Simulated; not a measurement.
# NiPtC4N4: a trial structure relaxed, part 2 of 4

Aim: relax a trial structure of NiPtC4N4 and see where it ends.

DFT PBE, scalar-relativistic, plane waves, PAW. The steps go on from the part before.

## 3. Rough relaxation on the coarse mesh

Contents of input.yaml:

```yaml
crystal:
  lattice:
    - [5.88262189, 0.0, 0.0]
    - [0.0, 5.88262189, 0.0]
    - [0.0, 0.0, 5.88262189]
  atoms:
    - { symbol: Ni, position: [0.5, 0.5, 0.5], spin: 2.0 }
    - { symbol: Pt, position: [0.0, 0.0, 0.0] }
    - { symbol: C, position: [0.18814408, 0.18814408, 0.18814408] }
    - { symbol: C, position: [0.18814408, 0.81185592, 0.81185592] }
    - { symbol: C, position: [0.81185592, 0.18814408, 0.81185592] }
    - { symbol: C, position: [0.81185592, 0.81185592, 0.18814408] }
    - { symbol: "N", position: [0.3029738, 0.3029738, 0.3029738] }
    - { symbol: "N", position: [0.3029738, 0.6970262, 0.6970262] }
    - { symbol: "N", position: [0.6970262, 0.3029738, 0.6970262] }
    - { symbol: "N", position: [0.6970262, 0.6970262, 0.3029738] }
basis:
  ecutwfc: 420
kpoints:
  mp_grid: { grid: [4, 4, 4] }
hamiltonian:
  xc: pbe
scf:
  occupations: { method: gaussian, width: 0.1 }
  lower_state_search: "off"
output:
  forces: true
  stress: true
  eigenvalues: true
  populations: true
magnetization:
  spin_polarized: true
relax:
  adjacent_minimum: "off"
  f_tol: 0.04
  max_steps: 70
  cell: { stress_tol: 0.4 }
```

Started as:

```bash
$ dft run input.yaml --threads 1 --pin off --max-ram 2560MiB --backend cpu --events-out ev --progress --plain --runs-dir out
```

Log:

```text
Warning: RAYON_NUM_THREADS=1 ignored (pool sized by the plan → 1); use --threads N
Engine: dft, x86_64-unknown-linux-gnu
Pseudopotentials: kind: paw
Pseudopotential: Ni, paw, valence charge 18, recommended cutoff 420 eV (normal), Ni.paw
Pseudopotential: Pt, paw, valence charge 18, recommended cutoff 420 eV (normal), Pt.paw
Pseudopotential: C, paw, valence charge 4, recommended cutoff 420 eV (normal), C.paw
Pseudopotential: N, paw, valence charge 5, recommended cutoff 420 eV (normal), N.paw
Functional definition: PBE
  parameter kappa = 0.804
  parameter beta = 0.06672455060314922
  exchange = pbe_x(kappa = kappa, mu = beta*pi^2/3)
  correlation = pbe_c(beta = beta)
Crystal: 10 atoms, lattice volume = 203.570 Å³
Basis set: ecut = 420 eV, 3911 PW (Γ), exchange–correlation on 80×80×80 points (8 copies of the dense FFT grid, shifted against one another)
Bands: 47, of which v1, the nominal top of the filled ones, is band 36 counted from 1 (35 counted from 0)
Symmetry: 24 space group operations
Space group: P-43m (ITA 215), of the structure as read, at distance tolerance 5.9e-5 Å
Magnetic group: BNS 215.70 (UNI 1572), of the structure as read, at distance tolerance 5.9e-5 Å
k-points: 10 of 64 (time reversal used)
Non-local potential: Ni, projectors of the file, l = 0: 3, l = 1: 2, l = 2: 3, l = 3: 1
Non-local potential: Pt, projectors of the file, l = 0: 3, l = 1: 2, l = 2: 2, l = 3: 1
Non-local potential: C, projectors of the file, l = 0: 2, l = 1: 2, l = 2: 1
Non-local potential: N, projectors of the file, l = 0: 2, l = 1: 2, l = 2: 1
PAW form: soft (Blöchl's): semilocal exchange-correlation on the pseudo side does not see the compensation charge
PAW one-centre angular grid: Ni, 590 points (default); XC on 64 Gauss nodes
PAW one-centre angular grid: Pt, 590 points (default); XC on 64 Gauss nodes
PAW one-centre angular grid: C, 110 points (default); XC on 64 Gauss nodes
PAW one-centre angular grid: N, 110 points (default); XC on 64 Gauss nodes
Initial density: superposition of atomic densities (chi_scale 0.1, normalization cell, long waves kept (reshape's long-wave potential 0.03 eV rms))
Starting moments: Σ|m| = 2 μB on 1 of 10 sites
Initial wavefunctions: pseudopotential atomic-orbital guess
Functional: x = pbe(κ = 0.804, μ = 0.2195149727645171), c = pbe(β = 0.06672455060314922)
SCF iter   1: F=—  HF=-20910.699687 eV  |F-HF|=—  |Δ(HF+E_count)|=         —  Δρ=1.62e-1 (↑5.83e-2 ↓1.62e-1)  dr2=9.60e1  dr2_m=7.52e0  M=0.155 μB ∫|m|=0.230 μB  β_m=0.30  ethr=3.10e-3  ⟨swp⟩=6.0  Hψ=3922  notcnv=0
preconditioner: auto → none  [metal: Δε(μ)=0.005 eV  Ē_g=11.684 eV  σ=0.100 eV  W_gap=0.03  n_scr=32 (ndim 8)  ℏωp=19.5 eV  f_vac=0.258  D(μ)=24.33/eV (n_scr^D=340)  sad-step TF]
SCF iter   2: F=—  HF=-20900.191792 eV  |F-HF|=—  |Δ(HF+E_count)|=    1.05e1  Δρ=1.40e-1 (↑5.36e-2 ↓1.40e-1)  dr2=6.38e1  dr2_m=4.60e0  M=4.000 μB ∫|m|=4.001 μB  β_m=0.30  ethr=3.10e-3  ⟨swp⟩=4.2  Hψ=2485  notcnv=0  defer=22
SCF iter   3: F=—  HF=-20899.945075 eV  |F-HF|=—  |Δ(HF+E_count)|=   2.47e-1  Δρ=1.44e-1 (↑2.11e-2 ↓1.44e-1)  dr2=4.58e1  dr2_m=1.04e1  M=0.685 μB ∫|m|=0.750 μB  β_m=0.30  ethr=3.10e-3  ⟨swp⟩=3.1  Hψ=2460  notcnv=0  defer=57
SCF iter   4: F=—  HF=-20895.457505 eV  |F-HF|=—  |Δ(HF+E_count)|=    4.49e0  Δρ=3.23e-2 (↑3.23e-2 ↓2.45e-2)  dr2=9.17e-1  dr2_m=1.20e0  M=2.358 μB ∫|m|=2.371 μB  β_m=0.30  ethr=3.10e-3  ⟨swp⟩=3.0  Hψ=2099  notcnv=0  defer=27
SCF iter   5: F=—  HF=-20895.662459 eV  |F-HF|=—  |Δ(HF+E_count)|=   2.05e-1  Δρ=5.39e-2 (↑2.34e-2 ↓5.39e-2)  dr2=1.27e1  dr2_m=5.54e-1  M=3.441 μB ∫|m|=3.445 μB  β_m=0.30  ethr=1.27e-3  ⟨swp⟩=3.9  Hψ=2042  notcnv=0  defer=34
SCF iter   6: F=—  HF=-20895.602818 eV  |F-HF|=—  |Δ(HF+E_count)|=   5.96e-2  Δρ=8.24e-2 (↑1.61e-2 ↓8.24e-2)  dr2=1.12e1  dr2_m=4.41e0  M=1.800 μB ∫|m|=1.839 μB  β_m=0.30  ethr=1.27e-3  ⟨swp⟩=3.0  Hψ=1653  notcnv=0  defer=34
SCF iter   7: F=—  HF=-20895.700961 eV  |F-HF|=—  |Δ(HF+E_count)|=   9.81e-2  Δρ=4.82e-2 (↑2.14e-2 ↓4.82e-2)  dr2=1.11e1  dr2_m=4.07e-1  M=3.750 μB ∫|m|=3.755 μB  β_m=0.30  ethr=1.27e-3  ⟨swp⟩=3.0  Hψ=1494  notcnv=0  defer=22
SCF iter   8: F=—  HF=-20895.401588 eV  |F-HF|=—  |Δ(HF+E_count)|=   2.99e-1  Δρ=2.05e-2 (↑2.05e-2 ↓5.74e-3)  dr2=1.20e0  dr2_m=1.87e-1  M=3.330 μB ∫|m|=3.339 μB  β_m=0.30  ethr=1.27e-3  ⟨swp⟩=2.0  Hψ=1156  notcnv=0  defer=46
SCF iter   9: F=—  HF=-20895.407870 eV  |F-HF|=—  |Δ(HF+E_count)|=   6.28e-3  Δρ=2.02e-2 (↑2.02e-2 ↓3.80e-3)  dr2=8.47e-1  dr2_m=2.18e-1  M=3.442 μB ∫|m|=3.452 μB  β_m=0.30  ethr=1.27e-3  ⟨swp⟩=1.0  Hψ=941  notcnv=0  defer=46
SCF iter  10: F=—  HF=-20895.432610 eV  |F-HF|=—  |Δ(HF+E_count)|=   2.47e-2  Δρ=3.35e-2 (↑1.59e-2 ↓3.35e-2)  dr2=7.66e-1  dr2_m=1.13e0  M=2.973 μB ∫|m|=2.989 μB  β_m=0.30  ethr=1.18e-3  ⟨swp⟩=1.4  Hψ=905  notcnv=0  defer=48
Mixer restart at iter 10: flushing history
spin-set hold released at iteration 10 (the charge has settled, or the pull on large starting moments outlasts its swing): the magnetisation degrees of freedom join the quasi-Newton model from the next iteration; the mixer history was flushed
SCF iter  11: F=—  HF=-20896.928757 eV  |F-HF|=—  |Δ(HF+E_count)|=    1.50e0  Δρ=1.01e-1 (↑2.21e-2 ↓1.01e-1)  dr2=3.65e1  dr2_m=3.01e0  M=4.000 μB ∫|m|=4.006 μB  β_m=0.10  ethr=1.06e-3  ⟨swp⟩=3.0  Hψ=1711  notcnv=0  defer=35  recentre
SCF iter  12: F=—  HF=-20895.565481 eV  |F-HF|=—  |Δ(HF+E_count)|=    1.36e0  Δρ=6.93e-2 (↑1.44e-2 ↓6.93e-2)  dr2=7.84e0  dr2_m=3.18e0  M=2.255 μB ∫|m|=2.300 μB  β_m=0.00  ethr=1.06e-3  ⟨swp⟩=3.0  Hψ=2016  notcnv=0  defer=68
SCF iter  13: F=—  HF=-20895.466437 eV  |F-HF|=—  |Δ(HF+E_count)|=   9.90e-2  Δρ=1.60e-2 (↑1.60e-2 ↓7.22e-3)  dr2=1.23e0  dr2_m=5.04e-2  M=3.542 μB ∫|m|=3.551 μB  β_m=0.01  ethr=1.06e-3  ⟨swp⟩=2.5  Hψ=1267  notcnv=0  defer=28
SCF iter  14: F=—  HF=-20895.459473 eV  |F-HF|=—  |Δ(HF+E_count)|=   6.96e-3  Δρ=1.77e-2 (↑1.20e-2 ↓1.77e-2)  dr2=7.74e-2  dr2_m=4.11e-1  M=3.148 μB ∫|m|=3.160 μB  β_m=0.01  ethr=1.06e-3  ⟨swp⟩=1.4  Hψ=928  notcnv=0  defer=28
SCF iter  15: F=—  HF=-20895.473744 eV  |F-HF|=—  |Δ(HF+E_count)|=   1.43e-2  Δρ=1.17e-2 (↑1.01e-2 ↓1.17e-2)  dr2=7.73e-3  dr2_m=2.21e-1  M=3.207 μB ∫|m|=3.218 μB  β_m=0.02  ethr=1.07e-4  ⟨swp⟩=1.0  Hψ=929  notcnv=0  defer=28
SCF iter  16: F=—  HF=-20895.510041 eV  |F-HF|=—  |Δ(HF+E_count)|=   3.63e-2  Δρ=9.76e-3 (↑4.31e-3 ↓9.76e-3)  dr2=3.56e-1  dr2_m=2.97e-2  M=3.359 μB ∫|m|=3.366 μB  β_m=0.02  ethr=1.07e-5  ⟨swp⟩=2.0  Hψ=1567  notcnv=0  defer=28
SCF iter  17: F=—  HF=-20895.515961 eV  |F-HF|=—  |Δ(HF+E_count)|=   5.92e-3  Δρ=1.53e-2 (↑3.29e-3 ↓1.53e-2)  dr2=5.62e-1  dr2_m=1.08e-1  M=3.379 μB ∫|m|=3.385 μB  β_m=0.21  ethr=1.07e-5  ⟨swp⟩=1.5  Hψ=1258  notcnv=0  defer=28
SCF iter  18: F=—  HF=-20895.514751 eV  |F-HF|=—  |Δ(HF+E_count)|=   1.21e-3  Δρ=1.52e-2 (↑3.05e-3 ↓1.52e-2)  dr2=5.17e-1  dr2_m=1.17e-1  M=3.382 μB ∫|m|=3.388 μB  β_m=0.36  ethr=1.07e-5  ⟨swp⟩=1.1  Hψ=949  notcnv=0  defer=28
SCF iter  19: F=—  HF=-20895.509850 eV  |F-HF|=—  |Δ(HF+E_count)|=   4.90e-3  Δρ=6.58e-3 (↑2.28e-3 ↓6.58e-3)  dr2=8.12e-2  dr2_m=2.72e-2  M=3.347 μB ∫|m|=3.354 μB  β_m=0.68  ethr=1.07e-5  ⟨swp⟩=2.1  Hψ=1163  notcnv=0  defer=28
SCF iter  20: F=—  HF=-20895.518603 eV  |F-HF|=—  |Δ(HF+E_count)|=   8.75e-3  Δρ=3.94e-3 (↑1.82e-3 ↓3.94e-3)  dr2=5.12e-2  dr2_m=1.03e-2  M=3.537 μB ∫|m|=3.544 μB  β_m=0.64  ethr=1.07e-5  ⟨swp⟩=2.0  Hψ=1455  notcnv=0  defer=28
SCF iter  21: F=—  HF=-20895.521007 eV  |F-HF|=—  |Δ(HF+E_count)|=   2.40e-3  Δρ=1.80e-3 (↑8.85e-4 ↓1.80e-3)  dr2=1.53e-2  dr2_m=1.79e-3  M=3.601 μB ∫|m|=3.608 μB  β_m=0.54  ethr=1.07e-5  ⟨swp⟩=2.1  Hψ=1489  notcnv=0  defer=30
SCF iter  22: F=—  HF=-20895.522017 eV  |F-HF|=—  |Δ(HF+E_count)|=   1.01e-3  Δρ=5.84e-3 (↑3.80e-4 ↓5.84e-3)  dr2=8.10e-2  dr2_m=1.50e-2  M=3.611 μB ∫|m|=3.620 μB  β_m=0.44  ethr=1.07e-5  ⟨swp⟩=2.0  Hψ=1620  notcnv=0  defer=30  recentre
SCF iter  23: F=—  HF=-20895.520562 eV  |F-HF|=—  |Δ(HF+E_count)|=   1.45e-3  Δρ=6.89e-4 (↑1.65e-4 ↓6.89e-4)  dr2=1.36e-3  dr2_m=1.94e-4  M=3.718 μB ∫|m|=3.726 μB  β_m=0.48  ethr=1.07e-5  ⟨swp⟩=2.0  Hψ=1008  notcnv=0  defer=30
SCF iter  24: F=—  HF=-20895.520678 eV  |F-HF|=—  |Δ(HF+E_count)|=   1.15e-4  Δρ=5.93e-4 (↑1.55e-4 ↓5.93e-4)  dr2=7.10e-4  dr2_m=1.92e-4  M=3.769 μB ∫|m|=3.777 μB  β_m=0.39  ethr=1.90e-6  ⟨swp⟩=2.4  Hψ=1296  notcnv=0  defer=32
SCF iter  25: F=—  HF=-20895.520652 eV  |F-HF|=—  |Δ(HF+E_count)|=   2.58e-5  Δρ=1.63e-4 (↑5.35e-5 ↓1.63e-4)  dr2=4.99e-5  dr2_m=1.74e-5  M=3.769 μB ∫|m|=3.777 μB  β_m=0.53  ethr=9.85e-7  ⟨swp⟩=1.2  Hψ=905  notcnv=0  defer=32
SCF iter  26: F=—  HF=-20895.520782 eV  |F-HF|=—  |Δ(HF+E_count)|=   1.30e-4  Δρ=3.17e-5 (↑3.17e-5 ↓2.25e-5)  dr2=3.42e-6  dr2_m=8.04e-7  M=3.763 μB ∫|m|=3.771 μB  β_m=0.53  ethr=6.93e-8  ⟨swp⟩=1.1  Hψ=908  notcnv=0  defer=32
SCF iter  27: F=—  HF=-20895.520782 eV  |F-HF|=—  |Δ(HF+E_count)|=   5.54e-7  Δρ=2.77e-5 (↑1.24e-5 ↓2.77e-5)  dr2=2.24e-6  dr2_m=4.05e-7  M=3.764 μB ∫|m|=3.772 μB  β_m=0.64  ethr=4.75e-9  ⟨swp⟩=2.0  Hψ=1353  notcnv=0  defer=32
SCF iter  28: F=—  HF=-20895.520782 eV  |F-HF|=—  |Δ(HF+E_count)|=   2.70e-7  Δρ=2.44e-5 (↑5.17e-6 ↓2.44e-5)  dr2=1.41e-6  dr2_m=2.83e-7  M=3.766 μB ∫|m|=3.774 μB  β_m=0.60  ethr=3.10e-9  ⟨swp⟩=1.6  Hψ=1142  notcnv=0  defer=32
SCF iter  29: F=—  HF=-20895.520783 eV  |F-HF|=—  |Δ(HF+E_count)|=   9.83e-8  Δρ=3.81e-5 (↑6.12e-6 ↓3.81e-5)  dr2=4.17e-6  dr2_m=6.88e-7  M=3.765 μB ∫|m|=3.773 μB  β_m=0.39  ethr=1.96e-9  ⟨swp⟩=1.1  Hψ=904  notcnv=0  defer=32  recentre
SCF iter  30: F=—  HF=-20895.520782 eV  |F-HF|=—  |Δ(HF+E_count)|=   9.30e-8  Δρ=1.01e-5 (↑2.06e-6 ↓1.01e-5)  dr2=2.44e-7  dr2_m=5.20e-8  M=3.766 μB ∫|m|=3.774 μB  β_m=0.40  ethr=1.96e-9  ⟨swp⟩=1.1  Hψ=901  notcnv=0  defer=32
SCF iter  31: F=-20895.520782 eV  HF=-20895.520782 eV  |F-HF|=2.07e-8  |Δ(HF+E_count)|=   1.31e-9  Δρ=3.36e-6 (↑7.42e-7 ↓3.36e-6)  dr2=2.29e-8  dr2_m=5.97e-9  M=3.765 μB ∫|m|=3.774 μB  ethr=1.39e-10  ⟨swp⟩=10.0  Hψ=3666  notcnv=0
SCF 1 converged in 31 iterations: F = -20895.520782 eV  dr2 = 2.29e-8
relax step   1: F+E_penalty+E_count = -20895.52078245 eV  Δ(F+E_penalty+E_count) = +0.000e0 eV  max|allowed force component| = 1.060e0 eV/Å  Δτ_max = 0.0000 Å  P = +1.753 GPa  Ω = 203.570 Å³  (31 SCF iters, dr2 threshold 1.00e-7 eV, accepted)
[... 23 lines left out ...]
relax step   2: F+E_penalty+E_count = -20895.90758935 eV  Δ(F+E_penalty+E_count) = -3.868e-1 eV  max|allowed force component| = 3.464e-1 eV/Å  Δτ_max = 0.0557 Å  P = -0.641 GPa  Ω = 204.303 Å³  energy of the carried Pulay correction = -1.349e-3 eV  (16 SCF iters, dr2 threshold 1.00e-6 eV, accepted)
[... 22 lines left out ...]
relax step   3: F+E_penalty+E_count = -20896.02142337 eV  Δ(F+E_penalty+E_count) = -1.138e-1 eV  max|allowed force component| = 5.952e-2 eV/Å  Δτ_max = 0.0538 Å  P = +0.334 GPa  Ω = 198.147 Å³  energy of the carried Pulay correction = +1.013e-2 eV  (16 SCF iters, dr2 threshold 1.00e-6 eV, accepted)
[... 17 lines left out ...]
relax step   4: F+E_penalty+E_count = -20896.02155521 eV  Δ(F+E_penalty+E_count) = -1.318e-4 eV  max|allowed force component| = 8.192e-3 eV/Å  Δτ_max = 0.0070 Å  P = -0.010 GPa  Ω = 199.349 Å³  energy of the carried Pulay correction = +7.860e-3 eV  (13 SCF iters, dr2 threshold 2.21e-7 eV, accepted)
[... 12 lines left out ...]
relax step   5: F+E_penalty+E_count = -20896.01358028 eV  Δ(F+E_penalty+E_count) = +7.975e-3 eV  max|allowed force component| = 7.793e-3 eV/Å  Δτ_max = 0.0000 Å  P = -0.064 GPa  Ω = 199.349 Å³  stress off target by 6.42e-2 GPa  SCF on the basis re-selected at this cell (its energy is not comparable with the rows above)  (8 SCF iters)
basis re-selected at this cell: Δ(F+E_penalty+E_count) = +7.975e-3 eV, ΔP = -0.054 GPa vs the last step (what re-selecting the basis moved, of the pressure what is left beyond the Pulay correction that the steps carried, after the strain that the cell walked since its last selection, with what the two solves' SCF thresholds leave and, on support functions, any second-order correction that the steps lacked; it is no measure of the basis error at this ecutwfc). This SCF's stress stands 6.42e-2 GPa from its target on what of the cell is left free (relax.cell.stress_tol is 4.00e-1 GPa) and its largest allowed force component is 7.79e-3 eV/Å (relax.f_tol is 4.00e-2 eV/Å): within both
SCF converged after 8 iterations
Magnetization: 3.6963 μB (37.8481 up, 34.1519 down)
Absolute magnetization: 3.7025 μB (∫|ρ↑−ρ↓|, with the PAW one-centre terms)
Spin contamination: 0.0285 ħ² per cell (⟨S²⟩ above its minimum at these occupations)
Per-site moments (μB) at R_I (Å): [(1.4582686548583297, 0.7803183000932511), (0.5504370383359886, 0.8209500549387533), (0.030963037002869537, 0.4855876866484067), (0.030963037002869398, 0.485587686648406), (0.03096303700286942, 0.485587686648406), (0.03096303700286932, 0.485587686648406), (0.07241890163250113, 0.4855876866484067), (0.07241890163250086, 0.485587686648406), (0.07241890163250103, 0.485587686648406), (0.07241890163250098, 0.485587686648406)]
Free energy (F): -20896.013580 eV
Harris-Foulkes:  -20896.013580 eV  (|F-HF|=2.03e-9)
Internal energy: -20895.977549 eV  (E = F + TS)
E sigma→0 (E₀):  -20895.995565 eV
Entropy (-TS):   -0.036031 eV (-3.603 meV/atom)
Fermi energy:    1.378337 eV
--- Per-component energies (eV) ---
  E_band       = -1343.513571
  E_kinetic    = 1760.242144
  E_local      = -11944.359967  (includes V_loc(G=0)·N_el)
  E_nonlocal   = 1131.029340
  E_hartree    = 4772.530056
  E_xc         = -761.236368
  E_vxc        = -930.667785  (∫ρ·V_xc dr)
  E_paw        = -11983.552700  (= ΣΔE_a)
  E_vpaw       = -904.814438  (= ΣTr[D̂ρ^β])
  E_aug_tail   = 0.001088  (compensation charges beyond the density's cutoff)
  E_ewald      = -3870.631141
  E_smearing   = -0.036031  (= −TS)
  E_closure    = 0.000000  (closes the sum)
  Σ components = -20896.013580   (vs F -20896.013580, Δ=0.00e0)
--- Forces (eV/Å), atoms counted from 1 ---
  atom   1  Ni     0.00000000     0.00000000    -0.00000000
  atom   2  Pt    -0.00000000    -0.00000000     0.00000000
  atom   3  C      0.00779339     0.00779339     0.00779339
  atom   4  C      0.00779339    -0.00779339    -0.00779339
  atom   5  C     -0.00779339     0.00779339    -0.00779339
  atom   6  C     -0.00779339    -0.00779339     0.00779339
  atom   7  N      0.00618642     0.00618642     0.00618642
  atom   8  N      0.00618642    -0.00618642    -0.00618642
  atom   9  N     -0.00618642     0.00618642    -0.00618642
  atom  10  N     -0.00618642    -0.00618642     0.00618642
  max |Σ_I F_I| component: 4.25e-17 eV/Å
--- Stress (GPa, compression-positive) ---
       -0.064199       0.000000      -0.000000
        0.000000      -0.064199      -0.000000
       -0.000000      -0.000000      -0.064199
  P = ⅓ Tr σ = -0.0642 GPa (-0.642 kbar)
--- Band table (eV; the first three rows and the last of 20) ---
  k-point 0 ↑: bands = ["-103.4551", "-97.8891", "-63.8048", "-63.8048", "-63.8048", "-52.1216", "-52.1216", "-52.1216", "-16.1237", "-15.9677", "-15.9677", "-15.9677", "-7.3224", "-6.3527", "-6.3527", "-6.3527", "-5.2939", "-4.6390", "-4.6390", "-4.6390", "-3.5415", "-3.5415", "-2.4795", "-2.4795", "-2.4795", "-1.8847", "-1.8847", "-1.8847", "-1.8295", "-1.8295", "-0.1634", "-0.1634", "-0.1256", "-0.1256", "-0.1256", "0.7899", "0.7899", "0.7899", "6.2300", "6.2300", "6.2300", "6.7243", "6.7243", "6.7243", "6.7427", "6.7427", "7.0622"]
[... 3 lines left out ...]
--- Relaxed structure (4 steps of the walk, 4 accepted, 1 SCFs on fresh bases) ---
  F+E_penalty+E_count = -20896.01358028 eV   max|allowed force component| = 7.793e-3 eV/Å   (the final SCF, on the basis selected at the relaxed cell)
  cell:  # Å, volume = 199.3488 Å³
    - [5.841681926905126, -6.419766481290774e-35, -1.0528417029316888e-32]
    - [-3.659266894335748e-33, 5.841681926905126, 1.1776259139117785e-32]
    - [-1.1940765655200861e-32, 1.1776259139117785e-32, 5.841681926905126]
  atoms:
    - { symbol: Ni, position: [0.49999999999999994, 0.49999999999999994, 0.49999999999999994] }
    - { symbol: Pt, position: [-2.801450327751662e-19, 7.372237704609649e-20, 5.897790163687744e-20] }
    - { symbol: C, position: [0.19669542089680866, 0.19669542089680866, 0.19669542089680866] }
    - { symbol: C, position: [0.19669542089680866, 0.8033045791031911, 0.8033045791031911] }
    - { symbol: C, position: [0.8033045791031911, 0.19669542089680866, 0.8033045791031911] }
    - { symbol: C, position: [0.8033045791031911, 0.8033045791031911, 0.19669542089680866] }
    - { symbol: N, position: [0.31303973908403593, 0.31303973908403593, 0.31303973908403593] }
    - { symbol: N, position: [0.31303973908403593, 0.6869602609159641, 0.6869602609159641] }
    - { symbol: N, position: [0.6869602609159641, 0.31303973908403593, 0.6869602609159641] }
    - { symbol: N, position: [0.6869602609159641, 0.6869602609159641, 0.31303973908403593] }
--- Löwdin populations: 10 sites ---
  site symbol       q [e]    m [muB]
     0     Ni     16.8239     1.4731
     1     Pt     16.8811     0.7634
     2      C      4.1064     0.1458
     3      C      4.1064     0.1458
     4      C      4.1064     0.1458
     5      C      4.1064     0.1458
     6      N      5.2899     0.1859
     7      N      5.2899     0.1859
     8      N      5.2899     0.1859
     9      N      5.2899     0.1859
  spilling = 0.009860 (of n_electrons = 72.000000)
```

Wall time 2 min (1 thread of Intel Xeon Platinum 8375C at 2.90GHz (Ice Lake), shared host); peak memory 0.57 GiB.

The steps of the relaxation:

| step | energy from step 1 (eV/cell) | largest force component (eV/Å) | pressure (GPa) | volume (Å³) |
| --- | --- | --- | --- | --- |
| 1 | 0.0000 | 1.0595 | 1.75 | 203.57 |
| 2 | -0.3868 | 0.3464 | -0.64 | 204.30 |
| 3 | -0.5006 | 0.0595 | 0.33 | 198.15 |
| 4 | -0.5008 | 0.0082 | -0.01 | 199.35 |
| 5 | -0.4928 | 0.0078 | -0.06 | 199.35 |

Step 1 is the start. Step 5 repeats the geometry before it on a plane-wave basis chosen anew for that cell, so its energy need not be comparable with the rows above.

|  | before | after | change |
| --- | --- | --- | --- |
| a (Å) | 5.883 | 5.842 | -0.7 % |
| b (Å) | 5.883 | 5.842 | -0.7 % |
| c (Å) | 5.883 | 5.842 | -0.7 % |
| volume (Å³/atom) | 20.36 | 19.93 | -2.1 % |
| shortest distance (Å) | 1.170 | 1.177 | +0.6 % |
| space group (0.01 Å) | P-43m | P-43m | same |

The run keeps the 24 symmetry operations of the start, so it could not have lowered the symmetry.

Site by site:

| atom | moment in the atom's sphere (μB) | Löwdin electrons |
| --- | --- | --- |
| Ni1 | 1.46 | 16.82 |
| Pt2 | 0.55 | 16.88 |
| C3 | 0.03 | 4.11 |
| C4 | 0.03 | 4.11 |
| C5 | 0.03 | 4.11 |
| C6 | 0.03 | 4.11 |
| N7 | 0.07 | 5.29 |
| N8 | 0.07 | 5.29 |
| N9 | 0.07 | 5.29 |
| N10 | 0.07 | 5.29 |

The Löwdin counts miss 0.71 of the 72 electrons, which the atomic orbitals do not span, so they are no charges.

(Continued in part 3 of 4.)
